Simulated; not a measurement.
# MnSiPd3: one candidate structure, part 2 of 2

Where does MnSiPd3 go from the start given, cubic perovskite type (Pm-3m, No. 221)?

DFT PBE, scalar-relativistic, plane waves, PAW. Earlier steps stand in the parts before.

**4. Full relaxation**

The input, input.yaml:

```yaml
crystal:
  lattice:
    - [4.4883632431, 0.0, 0.0]
    - [0.0, 4.4883632431, 0.0]
    - [0.0, 0.0, 4.4883632431]
  atoms:
    - { symbol: Mn, position: [0.0, 0.0, 0.0], spin: 5.06 }
    - { symbol: Si, position: [0.5, 0.5, 0.5] }
    - { symbol: Pd, position: [0.0, 0.5, 0.5] }
    - { symbol: Pd, position: [0.5, 0.0, 0.5] }
    - { symbol: Pd, position: [0.5, 0.5, 0.0] }
basis:
  ecutwfc: 420
kpoints:
  mp_grid: { grid: [8, 8, 8] }
hamiltonian:
  xc: pbe
scf:
  occupations: { method: gaussian, width: 0.1 }
output:
  forces: true
  stress: true
  eigenvalues: true
  populations: true
magnetization:
  spin_polarized: true
relax:
  adjacent_minimum: "off"
  f_tol: 0.01
  max_steps: 80
  cell: { stress_tol: 0.05 }
```

The run is started by

```
$ dft run input.yaml --threads 1 --pin off --max-ram 2560MiB --backend cpu --events-out ev --progress --plain --runs-dir out
```

Standard output, shortened:

```text
Warning: where an SCF of this run starts from atoms to list the orders of its open shells, Mn (site 0, from 0) starts with 5.00 μB on its 3d shell, in the place of the 5.06 μB that the deck gives it: its open shells can hold no more by Hund's first rule. To start from spheres of the given [...]
Warning: RAYON_NUM_THREADS=1 ignored (pool sized by the plan → 1); use --threads N
[...]
Pseudopotentials: kind: paw
Pseudopotential: Mn, paw, valence charge 15, recommended cutoff 420 eV (normal), Mn.paw
Pseudopotential: Si, paw, valence charge 4, recommended cutoff 420 eV (normal), Si.paw
Pseudopotential: Pd, paw, valence charge 18, recommended cutoff 420 eV (normal), Pd.paw
Functional definition: PBE
[...]
Crystal: 5 atoms, lattice volume = 90.420 Å³
Basis set: ecut = 420 eV, 1791 PW (Γ), exchange–correlation on 64×64×64 points (8 copies of the dense FFT grid, shifted against one another)
Bands: 47, of which v1, the nominal top of the filled ones, is band 37 counted from 1 (36 counted from 0)
Symmetry: 48 space group operations
[...]
  P = ⅓ Tr σ = -0.0011 GPa (-0.011 kbar)
--- Band table (eV; the first three rows and the last of 70) ---
[...]
--- Relaxed structure (3 steps of the walk, 3 accepted, 1 SCFs on fresh bases) ---
  F+E_penalty+E_count = -25453.00618594 eV   max|allowed force component| = 1.421e-29 eV/Å   (the final SCF, on the basis selected at the relaxed cell)
  cell:  # Å, volume = 90.8702 Å³
    - [4.495802338922759, 2.0864241064195054e-34, -5.617295671129437e-35]
    - [1.4444474582904269e-34, 4.495802338922759, -5.617295671129437e-35]
    - [7.222237291452134e-35, -5.617295671129437e-35, 4.495802338922759]
  atoms:
    - { symbol: Mn, position: [4.6485188328664886e-35, -2.2169859048924164e-35, 5.0060972046044666e-36] }
    - { symbol: Si, position: [0.5, 0.5, 0.5] }
    - { symbol: Pd, position: [-5.900043133995848e-35, 0.5, 0.5] }
    - { symbol: Pd, position: [0.5, 3.8618464149697554e-35, 0.5] }
    - { symbol: Pd, position: [0.5, 0.5, -2.1454702305531354e-36] }
--- Löwdin populations: 5 sites ---
  site symbol       q [e]    m [muB]
     0     Mn     14.3037     4.7451
     1     Si      5.4527    -0.0497
     2     Pd     17.4281     0.0451
     3     Pd     17.4281     0.0451
     4     Pd     17.4281     0.0451
  spilling = 0.013139 (of n_electrons = 73.000000)
```

Wall time 78 s (1 thread of Arm Neoverse V2, shared host); peak memory 0.53 GiB.

Relaxation path:

| step | E - E(step 1) (eV/cell) | largest force component (eV/Å) | pressure (GPa) | volume (Å³) |
| --- | --- | --- | --- | --- |
| 1 | 0.0000 | 0.0000 | 0.54 | 90.42 |
| 2 | -0.0006 | 0.0000 | 0.07 | 90.81 |
| 3 | -0.0006 | 0.0000 | 0.00 | 90.87 |
| 4 | -0.0008 | 0.0000 | 0.00 | 90.87 |

Step 1 is the start. Step 4 repeats the geometry before it on a plane-wave basis chosen anew for that cell, so its energy need not be comparable with the rows above.

|  | before | after | change |
| --- | --- | --- | --- |
| a (Å) | 4.488 | 4.496 | +0.2 % |
| b (Å) | 4.488 | 4.496 | +0.2 % |
| c (Å) | 4.488 | 4.496 | +0.2 % |
| volume (Å³/atom) | 18.08 | 18.17 | +0.5 % |
| shortest distance (Å) | 2.244 | 2.248 | +0.2 % |
| space group (0.01 Å) | Pm-3m | Pm-3m | same |

The run keeps the 48 symmetry operations of the start, so it could not have lowered the symmetry.

By site:

```csv
atom,moment in the atom's sphere (μB),Löwdin electrons
Mn1,4.62,14.30
Si2,0.00,5.45
Pd3,0.05,17.43
Pd4,0.05,17.43
Pd5,0.05,17.43
```

The Löwdin counts miss 0.96 of the 73 electrons, which the atomic orbitals do not span, so they are no charges.

**5. Results**

What follows sums up all 2 parts. Changes of volume or cell count from the first structure of part 1.

Formation energies count from the elements, computed with the same settings in runs not shown here.

```
                          quantity                                                                      value
                              cell  a = 4.496 Å, b = 4.496 Å, c = 4.496 Å, α = 90.00°, β = 90.00°, γ = 90.00°
                       space group                                                            Pm-3m (No. 221)
                            volume                                                              18.17 Å³/atom
                   gap on the mesh                                                               none (metal)
formation energy from the elements                                                             +0.044 eV/atom
                    largest moment                                                                    4.62 μB
```

In words: The space group stayed Pm-3m, and from the first guess the volume went from 13.40 to 18.17 Å³/atom. The formation energy of +0.04 eV/atom is positive, so the elements lie lower than this structure; another structure of the compound can lie lower.
